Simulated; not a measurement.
# Ga2SbN: optical response, part 3 of 4

The task, for Ga2SbN: relax the cell, tighten the relaxation for response calculations and compute the optical spectrum.

DFT PBEsol, scalar-relativistic, plane waves, PAW. The cell was made up by rule, so the compound may not exist in this form.

## 5. Tight relaxation for the response runs, with the smearing for a metal

Response runs need a geometry at rest under their own mesh and occupations; hence this stricter relaxation.

Input file input.yaml:

```yaml
crystal:
  lattice:
    - [3.6196284057, 0.0, 0.0]
    - [-1.8098142029, 3.1346901516, 0.0]
    - [0.0, 0.0, 6.632023282]
  atoms:
    - { symbol: Ga, position: [0.3333333333, 0.6666666667, 0.0819352625] }
    - { symbol: Ga, position: [0.6666666667, 0.3333333333, 0.439615991] }
    - { symbol: Sb, position: [0.6666666667, 0.3333333333, 0.8544134793] }
    - { symbol: "N", position: [0.3333333333, 0.6666666667, 0.3740352672] }
basis:
  ecutwfc: 420
kpoints:
  mp_grid: { grid: [12, 12, 6] }
hamiltonian:
  xc: pbesol
scf:
  occupations: { method: fermi_dirac, width: 0.15 }
output:
  forces: true
  stress: true
  eigenvalues: true
relax:
  adjacent_minimum: "off"
  f_tol: 0.001
  max_steps: 60
  cell: { stress_tol: 0.01 }
```

Run with:

```bash
$ dft run input.yaml --threads 2 --pin off --max-ram 6144MiB --backend cpu --events-out ev --progress --plain --runs-dir out
```

Output:

```text
Warning: RAYON_NUM_THREADS=2 ignored (pool sized by the plan → 2); use --threads N
band count auto-derived: 29 (N_el = 46.0; filled up to band 23; 28 by the electrons, moments and atoms)
[... 8 set-up lines as earlier in the session ...]
Crystal: 4 atoms, lattice volume = 75.250 Å³
Basis set: ecut = 420 eV, 1487 PW (Γ), exchange–correlation on 50×50×90 points (8 copies of the dense FFT grid, shifted against one another)
Bands: 29, of which v1, the nominal top of the filled ones, is band 23 counted from 1 (22 counted from 0)
[... 2 set-up lines as earlier in the session ...]
k-points: 100 of 864 (time reversal used)
[... 13 set-up lines as earlier in the session ...]
SCF iter   1: F=—  HF=-14272.381439 eV  |F-HF|=—  |Δ(HF+E_count)|=         —  Δρ=9.61e-3  dr2=8.22e-2  ethr=1.77e-3  ⟨swp⟩=5.8  Hψ=13246  notcnv=0
preconditioner: auto → LDOS  [metal: Δε(μ)=0.019 eV  Ē_g=18.704 eV  σ=0.150 eV  W_gap=0.03  n_scr=22 (ndim 8)  ℏωp=29.0 eV  f_vac=0.013  D(μ)=1.40/eV (n_scr^D=2)  β→1.0]
SCF iter   2: F=—  HF=-14272.366338 eV  |F-HF|=—  |Δ(HF+E_count)|=   1.51e-2  Δρ=4.32e-3  dr2=1.33e-2  ethr=1.79e-4  ⟨swp⟩=2.0  Hψ=6077  notcnv=0
SCF iter   3: F=—  HF=-14272.362107 eV  |F-HF|=—  |Δ(HF+E_count)|=   4.23e-3  Δρ=1.39e-3  dr2=1.07e-3  ethr=2.89e-5  ⟨swp⟩=2.0  Hψ=4714  notcnv=0
SCF iter   4: F=—  HF=-14272.361309 eV  |F-HF|=—  |Δ(HF+E_count)|=   7.99e-4  Δρ=3.13e-4  dr2=1.15e-4  ethr=2.32e-6  ⟨swp⟩=2.0  Hψ=4704  notcnv=0
SCF iter   5: F=—  HF=-14272.361280 eV  |F-HF|=—  |Δ(HF+E_count)|=   2.89e-5  Δρ=7.90e-5  dr2=7.16e-6  ethr=2.49e-7  ⟨swp⟩=2.0  Hψ=4228  notcnv=0
SCF iter   6: F=—  HF=-14272.361276 eV  |F-HF|=—  |Δ(HF+E_count)|=   3.62e-6  Δρ=2.03e-5  dr2=3.48e-7  ethr=1.56e-8  ⟨swp⟩=3.0  Hψ=5257  notcnv=0
SCF iter   7: F=-14272.361276 eV  HF=-14272.361276 eV  |F-HF|=6.09e-8  |Δ(HF+E_count)|=   4.78e-8  Δρ=7.60e-6  dr2=5.62e-8  ethr=2.17e-10  ⟨swp⟩=6.0  Hψ=13074  notcnv=0
SCF 1 converged in 7 iterations: F = -14272.361276 eV  dr2 = 5.62e-8
relax step   1: F+E_penalty+E_count = -14272.36127632 eV  Δ(F+E_penalty+E_count) = +0.000e0 eV  max|allowed force component| = 7.907e-2 eV/Å  Δτ_max = 0.0000 Å  P = +0.071 GPa  Ω = 75.250 Å³  (7 SCF iters, dr2 threshold 1.00e-7 eV, accepted)
Crystal: 4 atoms, lattice volume = 75.295 Å³
[... 2 set-up lines as earlier in the session ...]
iter 1 solved again at ethr=1.51e-6 eV; its pass at ethr=3.10e-3 eV (dr2=6.96e-4 eV) is discarded
SCF iter   1: F=—  HF=-14272.362922 eV  |F-HF|=—  |Δ(HF+E_count)|=         —  Δρ=7.73e-4  dr2=7.05e-4  ethr=1.51e-6  ⟨swp⟩=2.0  Hψ=14295  notcnv=0
preconditioner: auto → LDOS  [metal: Δε(μ)=0.054 eV  Ē_g=18.725 eV  σ=0.150 eV  W_gap=0.09  n_scr=22 (ndim 8)  ℏωp=29.0 eV  f_vac=0.011  D(μ)=1.46/eV (n_scr^D=2)  β→1.0]
SCF iter   2: F=—  HF=-14272.362826 eV  |F-HF|=—  |Δ(HF+E_count)|=   9.63e-5  Δρ=2.62e-4  dr2=5.40e-5  ethr=1.51e-6  ⟨swp⟩=2.1  Hψ=4203  notcnv=0
SCF iter   3: F=—  HF=-14272.362812 eV  |F-HF|=—  |Δ(HF+E_count)|=   1.32e-5  Δρ=1.72e-4  dr2=2.41e-5  ethr=1.17e-7  ⟨swp⟩=2.0  Hψ=5238  notcnv=0
SCF iter   4: F=—  HF=-14272.362801 eV  |F-HF|=—  |Δ(HF+E_count)|=   1.09e-5  Δρ=6.25e-5  dr2=5.18e-6  ethr=5.24e-8  ⟨swp⟩=2.0  Hψ=4905  notcnv=0
SCF iter   5: F=-14272.362800 eV  HF=-14272.362800 eV  |F-HF|=2.71e-7  |Δ(HF+E_count)|=   1.40e-6  Δρ=1.76e-5  dr2=2.32e-7  ethr=8.70e-10  ⟨swp⟩=3.3  Hψ=11833  notcnv=0
SCF 2 converged in 5 iterations: F = -14272.362800 eV  dr2 = 2.32e-7
relax step   2: F+E_penalty+E_count = -14272.36279983 eV  Δ(F+E_penalty+E_count) = -1.524e-3 eV  max|allowed force component| = 2.486e-2 eV/Å  Δτ_max = 0.0069 Å  P = -0.119 GPa  Ω = 75.295 Å³  energy of the carried Pulay correction = -4.820e-5 eV  (5 SCF iters, dr2 threshold 4.00e-7 eV, accepted)
Crystal: 4 atoms, lattice volume = 74.440 Å³
Basis set: ecut = 420 eV, 1469 PW (Γ), exchange–correlation on 50×50×90 points (8 copies of the dense FFT grid, shifted against one another)
iter 1 solved again at ethr=1.47e-5 eV; its pass at ethr=3.10e-3 eV (dr2=6.78e-3 eV) is discarded
SCF iter   1: F=—  HF=-14272.368703 eV  |F-HF|=—  |Δ(HF+E_count)|=         —  Δρ=2.95e-3  dr2=6.84e-3  ethr=1.47e-5  ⟨swp⟩=1.8  Hψ=15357  notcnv=0
preconditioner: auto → Kerker (q_TF=auto, 2.518 Å⁻¹)  [metal: Δε(μ)=0.033 eV  Ē_g=18.746 eV  σ=0.150 eV  W_gap=0.05  n_scr=22 (ndim 8)  ℏωp=29.2 eV  f_vac=0.007  D(μ)=1.64/eV (n_scr^D=4)]
SCF iter   2: F=—  HF=-14272.367757 eV  |F-HF|=—  |Δ(HF+E_count)|=   9.46e-4  Δρ=1.30e-3  dr2=1.08e-3  ethr=1.47e-5  ⟨swp⟩=2.0  Hψ=3124  notcnv=0
SCF iter   3: F=—  HF=-14272.367618 eV  |F-HF|=—  |Δ(HF+E_count)|=   1.39e-4  Δρ=5.88e-4  dr2=3.43e-4  ethr=2.34e-6  ⟨swp⟩=1.0  Hψ=2900  notcnv=0
SCF iter   4: F=—  HF=-14272.367571 eV  |F-HF|=—  |Δ(HF+E_count)|=   4.68e-5  Δρ=1.56e-4  dr2=3.40e-5  ethr=7.46e-7  ⟨swp⟩=2.8  Hψ=4391  notcnv=0
SCF iter   5: F=—  HF=-14272.367565 eV  |F-HF|=—  |Δ(HF+E_count)|=   6.01e-6  Δρ=9.18e-5  dr2=9.07e-6  ethr=7.39e-8  ⟨swp⟩=2.0  Hψ=4386  notcnv=0
SCF iter   6: F=—  HF=-14272.367560 eV  |F-HF|=—  |Δ(HF+E_count)|=   4.96e-6  Δρ=3.40e-5  dr2=2.17e-6  ethr=1.97e-8  ⟨swp⟩=2.0  Hψ=4449  notcnv=0
SCF iter   7: F=-14272.367560 eV  HF=-14272.367560 eV  |F-HF|=9.05e-8  |Δ(HF+E_count)|=   1.09e-8  Δρ=9.41e-6  dr2=1.65e-7  ethr=4.86e-10  ⟨swp⟩=3.3  Hψ=12455  notcnv=0
SCF 3 converged in 7 iterations: F = -14272.367560 eV  dr2 = 1.65e-7
relax step   3: F+E_penalty+E_count = -14272.36756001 eV  Δ(F+E_penalty+E_count) = -4.760e-3 eV  max|allowed force component| = 4.652e-2 eV/Å  Δτ_max = 0.0212 Å  P = +0.289 GPa  Ω = 74.440 Å³  energy of the carried Pulay correction = +8.747e-4 eV  (7 SCF iters, dr2 threshold 2.24e-7 eV, accepted)
[... from here on, the SCF cycles and remarks between the steps are left out ...]
relax step   4: F+E_penalty+E_count = -14272.43412845 eV  Δ(F+E_penalty+E_count) = -6.657e-2 eV  max|allowed force component| = 4.624e-1 eV/Å  Δτ_max = 0.0682 Å  P = +0.166 GPa  Ω = 72.845 Å³  energy of the carried Pulay correction = +2.625e-3 eV  (8 SCF iters, dr2 threshold 4.00e-7 eV, accepted)
relax step   5: F+E_penalty+E_count = -14272.72347867 eV  Δ(F+E_penalty+E_count) = -2.894e-1 eV  max|allowed force component| = 6.820e-1 eV/Å  Δτ_max = 0.1191 Å  P = +0.481 GPa  Ω = 70.706 Å³  energy of the carried Pulay correction = +5.033e-3 eV  (10 SCF iters, dr2 threshold 4.00e-7 eV, accepted)
relax step   6: F+E_penalty+E_count = -14273.01840592 eV  Δ(F+E_penalty+E_count) = -2.949e-1 eV  max|allowed force component| = 3.130e-1 eV/Å  Δτ_max = 0.1200 Å  P = +1.838 GPa  Ω = 68.881 Å³  energy of the carried Pulay correction = +7.144e-3 eV  (10 SCF iters, dr2 threshold 4.00e-7 eV, accepted)
relax step   7: F+E_penalty+E_count = -14273.10923290 eV  Δ(F+E_penalty+E_count) = -9.083e-2 eV  max|allowed force component| = 3.426e-1 eV/Å  Δτ_max = 0.0642 Å  P = +0.790 GPa  Ω = 69.525 Å³  energy of the carried Pulay correction = +6.393e-3 eV  (10 SCF iters, dr2 threshold 4.00e-7 eV, accepted)
relax step   8: F+E_penalty+E_count = -14273.09667702 eV  Δ(F+E_penalty+E_count) = +1.256e-2 eV  max|allowed force component| = 4.717e-1 eV/Å  Δτ_max = 0.1180 Å  P = -0.058 GPa  Ω = 71.891 Å³  energy of the carried Pulay correction = +3.690e-3 eV  (10 SCF iters, dr2 threshold 4.00e-7 eV, rejected (line search))
relax step   9: F+E_penalty+E_count = -14273.12928206 eV  Δ(F+E_penalty+E_count) = -2.005e-2 eV  max|allowed force component| = 7.407e-2 eV/Å  Δτ_max = 0.0492 Å  P = +0.053 GPa  Ω = 70.659 Å³  energy of the carried Pulay correction = +5.087e-3 eV  (16 SCF iters, accepted)
relax step  10: F+E_penalty+E_count = -14273.12984928 eV  Δ(F+E_penalty+E_count) = -5.672e-4 eV  max|allowed force component| = 7.282e-2 eV/Å  Δτ_max = 0.0232 Å  P = +0.065 GPa  Ω = 70.753 Å³  energy of the carried Pulay correction = +4.980e-3 eV  (7 SCF iters, dr2 threshold 3.43e-7 eV, accepted)
relax step  11: F+E_penalty+E_count = -14273.13033446 eV  Δ(F+E_penalty+E_count) = -4.852e-4 eV  max|allowed force component| = 1.836e-3 eV/Å  Δτ_max = 0.0079 Å  P = -0.020 GPa  Ω = 70.798 Å³  energy of the carried Pulay correction = +4.928e-3 eV  (6 SCF iters, dr2 threshold 3.31e-7 eV, accepted)
relax step  12: F+E_penalty+E_count = -14273.13037059 eV  Δ(F+E_penalty+E_count) = -3.613e-5 eV  max|allowed force component| = 1.363e-3 eV/Å  Δτ_max = 0.0004 Å  P = +0.025 GPa  Ω = 70.767 Å³  energy of the carried Pulay correction = +4.964e-3 eV  (6 SCF iters, dr2 threshold 3.56e-9 eV, accepted)
relax step  13: F+E_penalty+E_count = -14273.13035313 eV  Δ(F+E_penalty+E_count) = +1.746e-5 eV  max|allowed force component| = 1.306e-4 eV/Å  Δτ_max = 0.0001 Å  P = -0.000 GPa  Ω = 70.783 Å³  energy of the carried Pulay correction = +4.945e-3 eV  (5 SCF iters, dr2 threshold 4.20e-9 eV, accepted)
relax step  14: F+E_penalty+E_count = -14273.22541571 eV  Δ(F+E_penalty+E_count) = -9.506e-2 eV  max|allowed force component| = 7.801e-2 eV/Å  Δτ_max = 0.0000 Å  P = +1.599 GPa  Ω = 70.783 Å³  stress off target by 4.61e0 GPa  SCF on the basis re-selected at this cell (its energy is not comparable with the rows above)  (12 SCF iters)
relax step  15: F+E_penalty+E_count = -14273.26415987 eV  Δ(F+E_penalty+E_count) = -3.874e-2 eV  max|allowed force component| = 4.567e-2 eV/Å  Δτ_max = 0.0521 Å  P = +0.775 GPa  Ω = 72.325 Å³  energy of the carried Pulay correction = -1.783e-3 eV  (8 SCF iters, dr2 threshold 4.00e-7 eV, accepted)
relax step  16: F+E_penalty+E_count = -14273.27063577 eV  Δ(F+E_penalty+E_count) = -6.476e-3 eV  max|allowed force component| = 5.029e-2 eV/Å  Δτ_max = 0.0556 Å  P = +0.010 GPa  Ω = 74.190 Å³  energy of the carried Pulay correction = -3.892e-3 eV  (9 SCF iters, dr2 threshold 4.00e-7 eV, accepted)
relax step  17: F+E_penalty+E_count = -14273.27156953 eV  Δ(F+E_penalty+E_count) = -9.338e-4 eV  max|allowed force component| = 3.752e-2 eV/Å  Δτ_max = 0.0122 Å  P = +0.067 GPa  Ω = 73.818 Å³  energy of the carried Pulay correction = -3.474e-3 eV  (6 SCF iters, dr2 threshold 3.03e-7 eV, accepted)
relax step  18: F+E_penalty+E_count = -14273.27157733 eV  Δ(F+E_penalty+E_count) = -7.799e-6 eV  max|allowed force component| = 1.488e-2 eV/Å  Δτ_max = 0.0025 Å  P = -0.004 GPa  Ω = 73.912 Å³  energy of the carried Pulay correction = -3.580e-3 eV  (7 SCF iters, dr2 threshold 8.80e-8 eV, accepted)
relax step  19: F+E_penalty+E_count = -14273.27159689 eV  Δ(F+E_penalty+E_count) = -1.956e-5 eV  max|allowed force component| = 6.003e-4 eV/Å  Δτ_max = 0.0008 Å  P = +0.001 GPa  Ω = 73.904 Å³  energy of the carried Pulay correction = -3.571e-3 eV  (6 SCF iters, dr2 threshold 1.38e-8 eV, accepted)
relax step  20: F+E_penalty+E_count = -14273.27706325 eV  Δ(F+E_penalty+E_count) = -5.466e-3 eV  max|allowed force component| = 4.119e-3 eV/Å  Δτ_max = 0.0000 Å  P = +0.089 GPa  Ω = 73.904 Å³  stress off target by 1.98e-1 GPa  SCF on the basis re-selected at this cell (its energy is not comparable with the rows above)  (11 SCF iters)
relax step  21: F+E_penalty+E_count = -14273.27698227 eV  Δ(F+E_penalty+E_count) = +8.098e-5 eV  max|allowed force component| = 7.900e-4 eV/Å  Δτ_max = 0.0049 Å  P = +0.011 GPa  Ω = 74.095 Å³  energy of the carried Pulay correction = -2.144e-4 eV  (7 SCF iters, dr2 threshold 9.85e-8 eV, accepted)
relax step  22: F+E_penalty+E_count = -14273.27694894 eV  Δ(F+E_penalty+E_count) = +3.334e-5 eV  max|allowed force component| = 2.203e-4 eV/Å  Δτ_max = 0.0009 Å  P = +0.001 GPa  Ω = 74.128 Å³  energy of the carried Pulay correction = -2.515e-4 eV  (7 SCF iters, dr2 threshold 1.69e-9 eV, accepted)
iter 1 solved again at ethr=1.59e-7 eV; its pass at ethr=3.10e-3 eV (dr2=7.29e-5 eV) is discarded
SCF iter   1: F=—  HF=-14273.277163 eV  |F-HF|=—  |Δ(HF+E_count)|=         —  Δρ=1.26e-4  dr2=2.62e-7  ethr=1.59e-7  ⟨swp⟩=2.7  Hψ=19639  notcnv=0
SCF iter   2: F=—  HF=-14273.277175 eV  |F-HF|=—  |Δ(HF+E_count)|=   1.21e-5  Δρ=6.38e-5  dr2=6.90e-8  ethr=5.69e-10  ⟨swp⟩=2.2  Hψ=5171  notcnv=0
SCF iter   3: F=—  HF=-14273.277180 eV  |F-HF|=—  |Δ(HF+E_count)|=   5.13e-6  Δρ=4.56e-6  dr2=2.48e-9  ethr=1.50e-10  ⟨swp⟩=2.0  Hψ=4668  notcnv=0
SCF iter   4: F=—  HF=-14273.277180 eV  |F-HF|=—  |Δ(HF+E_count)|=   1.99e-8  Δρ=5.59e-7  dr2=3.18e-10  ethr=5.39e-12  ⟨swp⟩=2.0  Hψ=4687  notcnv=0
SCF iter   5: F=—  HF=-14273.277180 eV  |F-HF|=—  |Δ(HF+E_count)|=  6.73e-11  Δρ=2.84e-7  dr2=1.49e-10  ethr=1.00e-12  ⟨swp⟩=2.2  Hψ=3870  notcnv=0
SCF iter   6: F=—  HF=-14273.277180 eV  |F-HF|=—  |Δ(HF+E_count)|=  5.46e-12  Δρ=9.52e-8  dr2=5.13e-11  ethr=1.00e-12  ⟨swp⟩=1.0  Hψ=2900  notcnv=0
SCF iter   7: F=—  HF=-14273.277180 eV  |F-HF|=—  |Δ(HF+E_count)|=  5.46e-12  Δρ=6.53e-8  dr2=7.52e-12  ethr=1.00e-12  ⟨swp⟩=1.0  Hψ=2900  notcnv=0
SCF iter   8: F=-14273.277180 eV  HF=-14273.277180 eV  |F-HF|=1.82e-12  |Δ(HF+E_count)|=  3.64e-12  Δρ=2.85e-8  dr2=1.33e-12  ethr=1.00e-12  ⟨swp⟩=5.0  Hψ=11960  notcnv=0
SCF 23 converged in 8 iterations: F = -14273.277180 eV  dr2 = 1.33e-12
relax step  23: F+E_penalty+E_count = -14273.27717993 eV  Δ(F+E_penalty+E_count) = -2.310e-4 eV  max|allowed force component| = 2.613e-4 eV/Å  Δτ_max = 0.0000 Å  P = +0.002 GPa  Ω = 74.128 Å³  stress off target by 8.43e-3 GPa  SCF on the basis re-selected at this cell (its energy is not comparable with the rows above)  (8 SCF iters)
basis re-selected at this cell: Δ(F+E_penalty+E_count) = -2.310e-4 eV, ΔP = +0.001 GPa vs the last step (what re-selecting the basis moved, of the pressure what is left beyond the Pulay correction that the steps carried, after the strain that the cell walked since its last selection, with what the two solves' SCF thresholds leave and, on support functions, any second-order correction that the steps lacked; it is no measure of the basis error at this ecutwfc). This SCF's stress stands 8.43e-3 GPa from its target on what of the cell is left free (relax.cell.stress_tol is 1.00e-2 GPa) and its largest allowed force component is 2.61e-4 eV/Å (relax.f_tol is 1.00e-3 eV/Å): within both
SCF converged after 8 iterations
Free energy (F): -14273.277180 eV
Harris-Foulkes:  -14273.277180 eV  (|F-HF|=1.82e-12)
Internal energy: -14273.192989 eV  (E = F + TS)
E sigma→0 (E₀):  -14273.235085 eV
Entropy (-TS):   -0.084191 eV (-21.048 meV/atom)
Fermi energy:    9.402720 eV
--- Per-component energies (eV) ---
  E_band       = -237.167604
  E_kinetic    = 568.172446
  E_local      = -5833.612644  (includes V_loc(G=0)·N_el)
  E_nonlocal   = 1262.548764
  E_hartree    = 2694.546165
  E_xc         = -333.581424
  E_vxc        = -288.136033  (∫ρ·V_xc dr)
  E_paw        = -8520.859742  (= ΣΔE_a)
  E_vpaw       = -1335.232361  (= ΣTr[D̂ρ^β])
  E_aug_tail   = -0.000098  (compensation charges beyond the density's cutoff)
  E_ewald      = -4112.492369
  E_core_change = 2.085911  (= ΣΔE_core)
  E_smearing   = -0.084191  (= −TS)
  E_closure    = -0.000000  (closes the sum)
  Σ components = -14273.277180   (vs F -14273.277180, Δ=0.00e0)
--- Forces (eV/Å), atoms counted from 1 ---
  atom   1  Ga     0.00000000     0.00000000    -0.00010484
  atom   2  Ga    -0.00000000    -0.00000000    -0.00012884
  atom   3  Sb     0.00000000     0.00000000    -0.00002771
  atom   4  N      0.00000000     0.00000000     0.00026130
  max |Σ_I F_I| component: 8.83e-8 eV/Å
--- Stress (GPa, compression-positive) ---
       -0.000945      -0.000000       0.000000
       -0.000000      -0.000945       0.000000
        0.000000       0.000000       0.008430
  P = ⅓ Tr σ = 0.0022 GPa (0.022 kbar)
--- Band table (eV; the first three rows and the last of 100) ---
  k-point 0: bands = ["-19.5784", "-19.5784", "-19.4590", "-19.3886", "-19.3886", "-7.1704", "-5.1852", "-5.1563", "-5.1563", "-5.1374", "-5.1374", "-4.9718", "-4.9718", "-4.8893", "-4.8893", "-4.7365", "-2.5893", "1.0225", "4.9841", "5.9995", "7.8683", "7.8683", "11.8640", "13.3667", "15.8467", "15.8467", "16.4842", "18.8682", "18.8682"]
  k-point 1: bands = ["-19.5784", "-19.5784", "-19.4590", "-19.3887", "-19.3887", "-7.1700", "-5.1840", "-5.1563", "-5.1563", "-5.1374", "-5.1374", "-4.9718", "-4.9718", "-4.8893", "-4.8893", "-4.7378", "-2.6022", "1.1242", "4.4092", "6.6704", "7.8682", "7.8682", "11.4078", "13.6843", "15.8448", "15.8448", "16.3198", "18.8878", "18.8878"]
  k-point 2: bands = ["-19.5784", "-19.5784", "-19.4590", "-19.3887", "-19.3887", "-7.1692", "-5.1816", "-5.1563", "-5.1563", "-5.1374", "-5.1374", "-4.9718", "-4.9718", "-4.8894", "-4.8894", "-4.7404", "-2.6274", "1.3680", "3.7025", "7.6596", "7.8682", "7.8682", "10.5553", "14.1668", "15.8410", "15.8410", "15.9773", "18.9331", "18.9331"]
  k-point 99: bands = ["-19.5100", "-19.5099", "-19.4325", "-19.4325", "-19.3667", "-6.6172", "-5.1289", "-5.0947", "-5.0843", "-5.0565", "-5.0432", "-4.9850", "-4.9547", "-4.9267", "-4.8841", "-3.0069", "1.8208", "2.9274", "3.9526", "4.6984", "6.2232", "6.3605", "8.7223", "8.9758", "9.7453", "9.9855", "13.4033", "15.2588", "15.4686"]
--- Relaxed structure (20 steps of the walk, 19 accepted, 3 SCFs on fresh bases) ---
  F+E_penalty+E_count = -14273.27717993 eV   max|allowed force component| = 2.613e-4 eV/Å   (the final SCF, on the basis selected at the relaxed cell)
  cell:  # Å, volume = 74.1282 Å³
    - [3.1501176100972965, 2.5123084458349863e-11, -5.3360949559954314e-17]
    - [-1.5750588050704053, 2.72808187524042, 2.1774204744275332e-17]
    - [-9.776999740454804e-17, -1.0380131857820282e-17, 8.625800800682423]
  atoms:
    - { symbol: Ga, position: [0.33333333333333315, 0.6666666666666664, 0.14743613640046455] }
    - { symbol: Ga, position: [0.6666666666666666, 0.33333333333333326, 0.45490111959993434] }
    - { symbol: Sb, position: [0.6666666666666666, 0.33333333333333326, 0.7695314420126669] }
    - { symbol: N, position: [0.33333333333333315, 0.6666666666666664, 0.37813130198693423] }
```

It took 6 min on 2 threads of Intel Xeon Platinum 8259CL at 2.50GHz (Skylake/Cascade Lake), shared host; peak memory 0.56 GiB.

The steps of the relaxation:

```
step  E - E(step 1) (eV/cell)  largest force component (eV/Å)  pressure (GPa)  volume (Å³)
   1                   0.0000                          0.0791            0.07        75.25
   2                  -0.0015                          0.0249           -0.12        75.29
   3                  -0.0063                          0.0465            0.29        74.44
   4                  -0.0729                          0.4624            0.17        72.85
   5                  -0.3622                          0.6820            0.48        70.71
   6                  -0.6571                          0.3130            1.84        68.88
   7                  -0.7480                          0.3426            0.79        69.53
   8                  -0.7354                          0.4717           -0.06        71.89
   9                  -0.7680                          0.0741            0.05        70.66
  10                  -0.7686                          0.0728            0.06        70.75
  11                  -0.7691                          0.0018           -0.02        70.80
  12                  -0.7691                          0.0014            0.02        70.77
  13                  -0.7691                          0.0001            0.00        70.78
  14                  -0.8641                          0.0780            1.60        70.78
  15                  -0.9029                          0.0457            0.77        72.32
  16                  -0.9094                          0.0503            0.01        74.19
  17                  -0.9103                          0.0375            0.07        73.82
  18                  -0.9103                          0.0149            0.00        73.91
  19                  -0.9103                          0.0006            0.00        73.90
  20                  -0.9158                          0.0041            0.09        73.90
  21                  -0.9157                          0.0008            0.01        74.10
  22                  -0.9157                          0.0002            0.00        74.13
  23                  -0.9159                          0.0003            0.00        74.13
```

Step 1 is the start. Steps 14, 20, 23 each repeat the geometry before them on a plane-wave basis chosen anew, so the energy can jump there without any move. Step 8 was tried and not accepted.

|  | before | after | change |
| --- | --- | --- | --- |
| a (Å) | 3.620 | 3.150 | -13.0 % |
| b (Å) | 3.620 | 3.150 | -13.0 % |
| c (Å) | 6.632 | 8.626 | +30.1 % |
| volume (Å³/atom) | 18.81 | 18.53 | -1.5 % |
| shortest distance (Å) | 1.937 | 1.936 | -0.1 % |
| space group (0.01 Å) | P3m1 | P3m1 | same |

The run keeps the 6 symmetry operations of the start, so it could not have lowered the symmetry.

(Part 3 of 4 ends here.)
